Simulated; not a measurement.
# SbBr2 radical: an energy map over two coordinates

How does the energy of Br₂Sb, SMILES [Br][Sb][Br], spin multiplicity 2 change over two coordinates at once? A grid of runs gives the map.

Program: an electronic-structure code. Level of theory: UKS PBE0-D4/def2-SVP. These are calculated values, not measurements.

## (1) Where the work starts

SMILES `[Br][Sb][Br]`, 3 atoms, charge 0, spin multiplicity 2.

Atoms are counted from 1 here; the program's logs count them from 0.

Bond lengths: Br1–Sb2 2.540 Å, Sb2–Br3 2.540 Å. Angles: Br1–Sb2–Br3 100.9°.

Coordinates:

```xyz
3
Br2Sb
Br    1.2098    1.4251    0.8072
Sb   -0.8002    0.4337   -0.3883
Br   -0.2178   -2.0379   -0.3343
```

## (2) Relaxing the molecule

Contents of input.yaml:

```yaml
crystal:
  periodic: [false, false, false]
  atoms:
    - { symbol: Br, position_ang: [1.209825, 1.425103, 0.807214] }
    - { symbol: Sb, position_ang: [-0.800151, 0.433711, -0.388294] }
    - { symbol: Br, position_ang: [-0.217824, -2.037944, -0.33434] }
magnetization:
  spin_polarized: true
  initial_magnetization: 1
basis:
  gaussian: { orbitals: def2-SVP }
hamiltonian:
  xc: pbe0
  dispersion: d4
output:
  forces: true
relax:
  f_tol: 0.003
  max_steps: 120
```

Launch:

```console
$ dft run input.yaml --threads 1 --pin off --max-ram 2560MiB --backend cpu --events-out ev --progress --plain --runs-dir out
```

The program printed:

```text
Warning: RAYON_NUM_THREADS=1 ignored (pool sized by the plan → 1); use --threads N
The last accepted step is kept in <dir> (removed where the run ends without a failure and the disk answers)
Engine: dft, aarch64-unknown-linux-gnu
Functional definition: PBE0
  parameter a = 0.25
  parameter kappa = 0.804
  parameter beta = 0.06672455060314922
  exchange = (1 - a)*pbe_x(kappa = kappa, mu = beta*pi^2/3) + a*exact_x
  correlation = pbe_c(beta = beta)
1018 factors; integrals over basis functions are off by at most 3.4e-4 eV
mean field evaluation 1: about -146598.4355 eV, gradient 9.6e0 eV
mean field evaluation 2: about -146597.3230 eV, gradient 1.6e1 eV
mean field evaluation 4: about -146599.1423 eV, gradient 2.7e-1 eV
mean field evaluation 8: about -146599.1567 eV, gradient 8.4e-3 eV
mean field evaluation 16: about -146599.1567 eV, gradient 4.7e-5 eV
mean field -146599.15673660 eV, -5387.4196415927 hartree, gradient 4.7e-5 eV, S^2 0.753431; 0 other end points of the search recorded, 0 dependent functions left out
the calculation of the forces begins
reference -146599.15675897 eV, -5387.4196424148 hartree; 47, 46 occupied and 43, 44 virtual orbitals, 1018 factors
relax step   1: F+E_penalty+E_count = -146599.26141260 eV  Δ(F+E_penalty+E_count) = +0.000e0 eV  max|allowed force component| = 2.961e-1 eV/Å  Δτ_max = 0.0000 Å  (31 SCF iters, accepted)
these checks for a lower state are left out or cut short: starts, cluster_reference, orbital_swaps, neighbouring_geometries, increment
1018 factors; integrals over basis functions are off by at most 3.2e-4 eV
mean field -146599.15854977 eV, -5387.4197082253 hartree, gradient 1.5e-5 eV, S^2 0.753300; 0 other end points of the search recorded, 0 dependent functions left out
the calculation of the forces begins
reference -146599.15857207 eV, -5387.4197090450 hartree; 47, 46 occupied and 43, 44 virtual orbitals, 1018 factors
relax step   2: F+E_penalty+E_count = -146599.26482649 eV  Δ(F+E_penalty+E_count) = -3.414e-3 eV  max|allowed force component| = 2.401e-1 eV/Å  Δτ_max = 0.0551 Å  (32 SCF iters, accepted)
these checks for a lower state are left out or cut short: starts, cluster_reference, orbital_swaps, neighbouring_geometries, increment
1018 factors; integrals over basis functions are off by at most 3.3e-4 eV
mean field evaluation 32: about -146599.1636 eV, gradient 1.8e-5 eV
mean field -146599.16362085 eV, -5387.4198945843 hartree, gradient 1.8e-5 eV, S^2 0.753349; 0 other end points of the search recorded, 0 dependent functions left out
the calculation of the forces begins
reference -146599.16364319 eV, -5387.4198954053 hartree; 47, 46 occupied and 43, 44 virtual orbitals, 1018 factors
relax step   3: F+E_penalty+E_count = -146599.26940628 eV  Δ(F+E_penalty+E_count) = -4.580e-3 eV  max|allowed force component| = 1.251e-2 eV/Å  Δτ_max = 0.0169 Å  (35 SCF iters, accepted)
these checks for a lower state are left out or cut short: starts, cluster_reference, orbital_swaps, neighbouring_geometries, increment
1018 factors; integrals over basis functions are off by at most 3.3e-4 eV
mean field -146599.16393117 eV, -5387.4199059881 hartree, gradient 2.4e-5 eV, S^2 0.753350; 0 other end points of the search recorded, 0 dependent functions left out
the calculation of the forces begins
reference -146599.16395350 eV, -5387.4199068087 hartree; 47, 46 occupied and 43, 44 virtual orbitals, 1018 factors
relax step   4: F+E_penalty+E_count = -146599.26951694 eV  Δ(F+E_penalty+E_count) = -1.107e-4 eV  max|allowed force component| = 4.042e-3 eV/Å  Δτ_max = 0.0081 Å  (26 SCF iters, accepted)
these checks for a lower state are left out or cut short: starts, cluster_reference, orbital_swaps, neighbouring_geometries, increment
1018 factors; integrals over basis functions are off by at most 3.3e-4 eV
mean field -146599.16390268 eV, -5387.4199049412 hartree, gradient 2.7e-5 eV, S^2 0.753350; 0 other end points of the search recorded, 0 dependent functions left out
the calculation of the forces begins
reference -146599.16392501 eV, -5387.4199057619 hartree; 47, 46 occupied and 43, 44 virtual orbitals, 1018 factors
relax step   5: F+E_penalty+E_count = -146599.26952266 eV  Δ(F+E_penalty+E_count) = -5.719e-6 eV  max|allowed force component| = 1.882e-5 eV/Å  Δτ_max = 0.0014 Å  (23 SCF iters, accepted)
1018 factors; integrals over basis functions are off by at most 3.3e-4 eV
mean field evaluation 64: about -146599.1639 eV, gradient 2.7e-5 eV
mean field -146599.16390268 eV, -5387.4199049412 hartree, gradient 2.7e-5 eV, S^2 0.753350; 1 other end points of the search recorded, 0 dependent functions left out
the calculation of the forces begins
reference -146599.16392501 eV, -5387.4199057619 hartree; 47, 46 occupied and 43, 44 virtual orbitals, 1018 factors
Total energy: -146599.26954499 eV, -5387.4237872246 hartree
Atom 0 at     1.198000     1.396740     0.797793 Å, force     0.000006    -0.000014     0.000002 eV/Å
Atom 1 at    -0.799957     0.433676    -0.388193 Å, force    -0.000019     0.000011    -0.000009 eV/Å
Atom 2 at    -0.206192    -2.009547    -0.325020 Å, force     0.000013     0.000004     0.000008 eV/Å
Dipole moment:    -0.405617     0.231652    -0.195499 e Å
```

Wall time 78 s (1 thread of Arm Neoverse N1, shared host); peak memory 0.34 GiB.

The steps of the relaxation:

```tsv
step	energy from step 1 (eV)	largest force component (eV/Å)
1	0.0000	0.2961
2	-0.0034	0.2401
3	-0.0080	0.0125
4	-0.0081	0.0040
5	-0.0081	0.0000
```

Distances of close pairs at the start and the end, largest changes first:

```tsv
bond	before (Å)	after (Å)	change (Å)
Br1–Sb2	2.540	2.515	-0.025
Sb2–Br3	2.540	2.515	-0.025
```

## (3) The grid

The axes are (1) angle Br1–Sb2–Br3 (carried through 180): 13 values from 81.9 to 278.1 °; (2) change of the bonds Sb2–Br1, Sb2–Br3, all alike: 13 values from −0.277 to 0.428 Å.

Nothing else is relaxed (all other coordinates rigid). Energies count from the relaxed molecule at the same level. Points are written as (first, second).

Below, 3 of the grid's runs; all are launched alike.

## (4) Grid point (261.7°, 0.017 Å)

Contents of input.yaml:

```yaml
crystal:
  periodic: [false, false, false]
  atoms:
    - { symbol: Br, position_ang: [-1.428362, 2.885252, -0.469272] }
    - { symbol: Sb, position_ang: [-0.799957, 0.433676, -0.388193] }
    - { symbol: Br, position_ang: [-2.824926, -0.502531, -1.585985] }
magnetization:
  spin_polarized: true
  initial_magnetization: 1
basis:
  gaussian: { orbitals: def2-SVP }
hamiltonian:
  xc: pbe0
  dispersion: d4
output:
  forces: true
```

Launch:

```console
$ dft run input.yaml --threads 1 --pin off --max-ram 2560MiB --backend cpu --events-out ev --progress --plain --runs-dir out
```

The program printed:

```text
Warning: RAYON_NUM_THREADS=1 ignored (pool sized by the plan → 1); use --threads N
[... 7 set-up lines as earlier in the session ...]
940 factors; integrals over basis functions are off by at most 3.3e-4 eV
mean field evaluation 1: about -146598.4432 eV, gradient 9.6e0 eV
mean field evaluation 2: about -146597.3688 eV, gradient 1.6e1 eV
mean field evaluation 4: about -146599.1440 eV, gradient 2.7e-1 eV
mean field evaluation 8: about -146599.1585 eV, gradient 8.3e-3 eV
mean field evaluation 16: about -146599.1585 eV, gradient 8.6e-5 eV
mean field -146599.15849295 eV, -5387.4197061372 hartree, gradient 7.4e-5 eV, S^2 0.753403; 0 other end points of the search recorded, 0 dependent functions left out
the calculation of the forces begins
reference -146599.15851535 eV, -5387.4197069604 hartree; 47, 46 occupied and 43, 44 virtual orbitals, 940 factors
Total energy: -146599.26435911 eV, -5387.4235966468 hartree
Atom 0 at    -1.428362     2.885252    -0.469272 Å, force     0.089045    -0.188235     0.028357 eV/Å
Atom 1 at    -0.799957     0.433676    -0.388193 Å, force    -0.269772     0.154070    -0.130025 eV/Å
Atom 2 at    -2.824926    -0.502531    -1.585985 Å, force     0.180727     0.034165     0.101667 eV/Å
Dipole moment:     0.429641    -0.245372     0.207078 e Å
```

It took 14 s on 1 thread of Arm Neoverse N1, shared host; peak memory 0.31 GiB.

That is 0.005 eV from the zero.

## (5) Grid point (245.4°, 0.252 Å)

Contents of input.yaml:

```yaml
crystal:
  periodic: [false, false, false]
  atoms:
    - { symbol: Br, position_ang: [-1.148512, 3.176885, -0.286541] }
    - { symbol: Sb, position_ang: [-0.799957, 0.433676, -0.388193] }
    - { symbol: Br, position_ang: [-2.846358, -0.941749, -1.644164] }
magnetization:
  spin_polarized: true
  initial_magnetization: 1
basis:
  gaussian: { orbitals: def2-SVP }
hamiltonian:
  xc: pbe0
  dispersion: d4
output:
  forces: true
```

Launch:

```console
$ dft run input.yaml --threads 1 --pin off --max-ram 2560MiB --backend cpu --events-out ev --progress --plain --runs-dir out
```

The program printed:

```text
Warning: RAYON_NUM_THREADS=1 ignored (pool sized by the plan → 1); use --threads N
[... 7 set-up lines as earlier in the session ...]
940 factors; integrals over basis functions are off by at most 2.5e-4 eV
mean field evaluation 1: about -146596.9704 eV, gradient 1.3e1 eV
mean field evaluation 2: about -146590.5120 eV, gradient 3.3e1 eV
mean field evaluation 4: about -146598.5043 eV, gradient 3.3e-1 eV
mean field evaluation 8: about -146598.5202 eV, gradient 5.6e-2 eV
mean field evaluation 16: about -146598.5203 eV, gradient 1.5e-4 eV
mean field -146598.52027666 eV, -5387.3962521211 hartree, gradient 1.3e-5 eV, S^2 0.755724; 0 other end points of the search recorded, 0 dependent functions left out
the calculation of the forces begins
reference -146598.52029916 eV, -5387.3962529482 hartree; 47, 46 occupied and 43, 44 virtual orbitals, 940 factors
Total energy: -146598.61382509 eV, -5387.3996899628 hartree
Atom 0 at    -1.148512     3.176885    -0.286541 Å, force     0.067122    -1.891031    -0.164012 eV/Å
Atom 1 at    -0.799957     0.433676    -0.388193 Å, force    -1.370649     0.782791    -0.660625 eV/Å
Atom 2 at    -2.846358    -0.941749    -1.644164 Å, force     1.303527     1.108240     0.824636 eV/Å
Dipole moment:     0.515352    -0.294322     0.248389 e Å
```

It took 14 s on 1 thread of Arm Neoverse N1, shared host; peak memory 0.31 GiB.

Energy on the map's scale: 0.66 eV.

## (6) Grid point (163.7°, 0.310 Å)

Contents of input.yaml:

```yaml
crystal:
  periodic: [false, false, false]
  atoms:
    - { symbol: Br, position_ang: [0.540412, 2.72368, 0.581683] }
    - { symbol: Sb, position_ang: [-0.799957, 0.433676, -0.388193] }
    - { symbol: Br, position_ang: [-1.498691, -2.222772, -1.048813] }
magnetization:
  spin_polarized: true
  initial_magnetization: 1
basis:
  gaussian: { orbitals: def2-SVP }
hamiltonian:
  xc: pbe0
  dispersion: d4
output:
  forces: true
```

Launch:

```console
$ dft run input.yaml --threads 1 --pin off --max-ram 2560MiB --backend cpu --events-out ev --progress --plain --runs-dir out
```

The program printed:

```text
Warning: RAYON_NUM_THREADS=1 ignored (pool sized by the plan → 1); use --threads N
[... 7 set-up lines as earlier in the session ...]
940 factors; integrals over basis functions are off by at most 3.9e-4 eV
mean field evaluation 1: about -146595.3057 eV, gradient 1.5e1 eV
mean field evaluation 2: about -146577.4731 eV, gradient 5.0e1 eV
mean field evaluation 4: about -146597.5122 eV, gradient 4.5e-1 eV
mean field evaluation 8: about -146597.5313 eV, gradient 8.6e-2 eV
mean field evaluation 16: about -146597.5327 eV, gradient 5.6e-3 eV
mean field evaluation 32: about -146597.2574 eV, gradient 3.1e0 eV
mean field evaluation 64: about -146597.5327 eV, gradient 5.4e-6 eV
mean field -146597.53269105 eV, -5387.3599590196 hartree, gradient 5.4e-6 eV, S^2 0.771687; 7 other end points of the search recorded, 0 dependent functions left out
the calculation of the forces begins
reference -146597.53271448 eV, -5387.3599598806 hartree; 47, 46 occupied and 43, 44 virtual orbitals, 940 factors
Total energy: -146597.61790528 eV, -5387.3630905847 hartree
Atom 0 at     0.540412     2.723680     0.581683 Å, force    -0.524026    -1.419746    -0.434765 eV/Å
Atom 1 at    -0.799957     0.433676    -0.388193 Å, force    -0.099145     0.056622    -0.047786 eV/Å
Atom 2 at    -1.498691    -2.222772    -1.048813 Å, force     0.623171     1.363124     0.482551 eV/Å
Dipole moment:    -0.158498     0.090520    -0.076393 e Å
```

Run time: 46 s. Hardware: 1 thread of Arm Neoverse N1, shared host; peak memory 0.35 GiB.

Energy on the map's scale: 1.65 eV.

## (7) All points together

91 points were computed, 78 more follow by symmetry. Energies in eV, from the relaxed molecule at the same level:

```csv
"change of the bonds Sb2–Br1, Sb2–Br3, all alike (Å) ↓, angle Br1–Sb2–Br3 (carried through 180) (°) →",81.9,98.3,114.6,131.0,147.3,163.7,180.0,196.3,212.7,229.0,245.4,261.7,278.1
0.428,1.51,1.37,1.42,1.59,1.83,2.06,2.17,2.06,1.83,1.59,1.42,1.37,1.51
0.369,1.24,1.09,1.15,1.33,1.59,1.85,1.96,1.85,1.59,1.33,1.15,1.09,1.24
0.310,0.98,0.83,0.89,1.09,1.37,1.65,1.78,1.65,1.37,1.09,0.89,0.83,0.98
0.252,0.76,0.59,0.66,0.88,1.19,1.49,1.62,1.49,1.19,0.88,0.66,0.59,0.76
0.193,0.56,0.37,0.45,0.69,1.03,1.36,1.51,1.36,1.03,0.69,0.45,0.37,0.56
0.134,0.40,0.19,0.28,0.55,0.92,1.28,1.44,1.28,0.92,0.55,0.28,0.19,0.40
0.075,0.30,0.07,0.17,0.46,0.86,1.26,1.44,1.26,0.86,0.46,0.17,0.07,0.30
0.017,0.27,0.01,0.12,0.44,0.88,1.32,1.53,1.32,0.88,0.44,0.12,0.01,0.27
−0.042,0.33,0.03,0.15,0.50,0.99,1.48,1.71,1.48,0.99,0.50,0.15,0.03,0.33
−0.101,0.50,0.15,0.28,0.67,1.21,1.76,2.02,1.76,1.21,0.67,0.28,0.15,0.50
−0.159,0.80,0.40,0.53,0.96,1.56,2.17,2.47,2.17,1.56,0.96,0.53,0.40,0.80
−0.218,1.29,0.81,0.95,1.42,2.07,2.77,3.11,2.77,2.07,1.42,0.95,0.81,1.29
−0.277,1.99,1.43,1.56,2.07,2.79,3.57,3.99,3.57,2.79,2.07,1.56,1.43,1.99
```

On the same grid, dipole moment (D):

```tsv
change of the bonds Sb2–Br1, Sb2–Br3, all alike (Å) ↓, angle Br1–Sb2–Br3 (carried through 180) (°) →	81.9	98.3	114.6	131.0	147.3	163.7	180.0	196.3	212.7	229.0	245.4	261.7	278.1
0.428	5.02	4.43	3.73	2.94	2.06	1.08	0.00	1.08	2.06	2.94	3.73	4.43	5.02
0.369	4.79	4.21	3.53	2.78	1.95	1.02	0.00	1.02	1.95	2.78	3.53	4.21	4.79
0.310	4.54	3.97	3.32	2.60	1.82	0.95	0.00	0.95	1.82	2.60	3.32	3.97	4.54
0.252	4.28	3.72	3.09	2.41	1.68	0.88	0.00	0.88	1.68	2.41	3.09	3.72	4.28
0.193	4.01	3.45	2.85	2.21	1.53	0.79	0.00	0.79	1.53	2.21	2.85	3.45	4.01
0.134	3.72	3.17	2.59	1.99	1.37	0.70	0.00	0.70	1.37	1.99	2.59	3.17	3.72
0.075	3.42	2.88	2.32	1.75	1.19	0.61	0.00	0.61	1.19	1.75	2.32	2.88	3.42
0.017	3.11	2.58	2.04	1.51	1.00	0.50	0.00	0.50	1.00	1.51	2.04	2.58	3.11
−0.042	2.78	2.26	1.74	1.25	0.80	0.38	0.00	0.38	0.80	1.25	1.74	2.26	2.78
−0.101	2.45	1.93	1.44	0.98	0.58	0.24	0.00	0.24	0.58	0.98	1.44	1.93	2.45
−0.159	2.11	1.60	1.13	0.70	0.34	0.09	0.00	0.09	0.34	0.70	1.13	1.60	2.11
−0.218	1.77	1.26	0.80	0.40	0.09	0.08	0.00	0.08	0.09	0.40	0.80	1.26	1.77
−0.277	1.42	0.92	0.48	0.09	0.19	0.27	0.02	0.27	0.19	0.09	0.48	0.92	1.42
```

The ⟨S²⟩ (ħ²) at each point:

| change of the bonds Sb2–Br1, Sb2–Br3, all alike (Å) ↓, angle Br1–Sb2–Br3 (carried through 180) (°) → | 81.9 | 98.3 | 114.6 | 131.0 | 147.3 | 163.7 | 180.0 | 196.3 | 212.7 | 229.0 | 245.4 | 261.7 | 278.1 |
| --- | --- | --- | --- | --- | --- | --- | --- | --- | --- | --- | --- | --- | --- |
| 0.428 | 0.763 | 0.761 | 0.763 | 0.768 | 0.784 | 0.807 | 0.803 | 0.807 | 0.784 | 0.768 | 0.763 | 0.761 | 0.763 |
| 0.369 | 0.759 | 0.758 | 0.759 | 0.763 | 0.771 | 0.784 | 0.782 | 0.784 | 0.771 | 0.763 | 0.759 | 0.758 | 0.759 |
| 0.310 | 0.757 | 0.757 | 0.757 | 0.759 | 0.764 | 0.772 | 0.770 | 0.772 | 0.764 | 0.759 | 0.757 | 0.757 | 0.757 |
| 0.252 | 0.756 | 0.755 | 0.756 | 0.757 | 0.760 | 0.765 | 0.764 | 0.765 | 0.760 | 0.757 | 0.756 | 0.755 | 0.756 |
| 0.193 | 0.755 | 0.755 | 0.755 | 0.756 | 0.758 | 0.761 | 0.760 | 0.761 | 0.758 | 0.756 | 0.755 | 0.755 | 0.755 |
| 0.134 | 0.754 | 0.754 | 0.754 | 0.755 | 0.756 | 0.758 | 0.758 | 0.758 | 0.756 | 0.755 | 0.754 | 0.754 | 0.754 |
| 0.075 | 0.754 | 0.754 | 0.754 | 0.754 | 0.755 | 0.756 | 0.756 | 0.756 | 0.755 | 0.754 | 0.754 | 0.754 | 0.754 |
| 0.017 | 0.753 | 0.753 | 0.753 | 0.754 | 0.754 | 0.755 | 0.755 | 0.755 | 0.754 | 0.754 | 0.753 | 0.753 | 0.753 |
| −0.042 | 0.753 | 0.753 | 0.753 | 0.753 | 0.754 | 0.754 | 0.755 | 0.754 | 0.754 | 0.753 | 0.753 | 0.753 | 0.753 |
| −0.101 | 0.753 | 0.753 | 0.753 | 0.753 | 0.754 | 0.754 | 0.754 | 0.754 | 0.754 | 0.753 | 0.753 | 0.753 | 0.753 |
| −0.159 | 0.753 | 0.753 | 0.753 | 0.753 | 0.754 | 0.754 | 0.754 | 0.754 | 0.754 | 0.753 | 0.753 | 0.753 | 0.753 |
| −0.218 | 0.753 | 0.753 | 0.753 | 0.753 | 0.754 | 0.755 | 0.754 | 0.755 | 0.754 | 0.753 | 0.753 | 0.753 | 0.753 |
| −0.277 | 0.753 | 0.753 | 0.753 | 0.754 | 0.754 | 0.759 | 0.820 | 0.759 | 0.754 | 0.754 | 0.753 | 0.753 | 0.753 |

Energy (eV) at eleven even steps along the easiest path on the interpolated surface, from (98.3°, 0.017 Å): 0.00, 0.14, 0.51, 0.90, 1.23, 1.43, 1.28, 0.97, 0.57, 0.19, 0.00.

## (8) Outcome

| quantity | value |
| --- | --- |
| lowest point | (98.3°, 0.017 Å), 0.005 eV |
| highest computed point | (180.0°, −0.277 Å), 3.98 eV above the lowest |
| dipole moment (D) | 0.00 at (180.0°, −0.218 Å) to 5.02 at (81.9°, 0.428 Å); 2.58 at the lowest point |
| ⟨S²⟩ (ħ²) | 0.753 at (81.9°, −0.277 Å) to 0.820 at (180.0°, −0.277 Å); 0.753 at the lowest point |
| time for the whole task | 39 min on 1 thread, shared host |

In words: The lowest computed point is at (98.3°, 0.017 Å), 0.005 eV from the relaxed molecule at the same level; the map holds 2 wells of about this depth. The grid is coarse, so the lowest point of the scanned range may lie between grid points; coordinates that were held can hide deeper minima. The grid shows no well of another kind. The highest computed point, (180.0°, −0.277 Å), lies 3.98 eV above the lowest. On the interpolated surface the easiest way out of the lowest well to a well of the same energy at (261.7°, 0.017 Å) passes a barrier of about 1.4 eV. Round the minimum the two coordinates are nearly uncoupled.
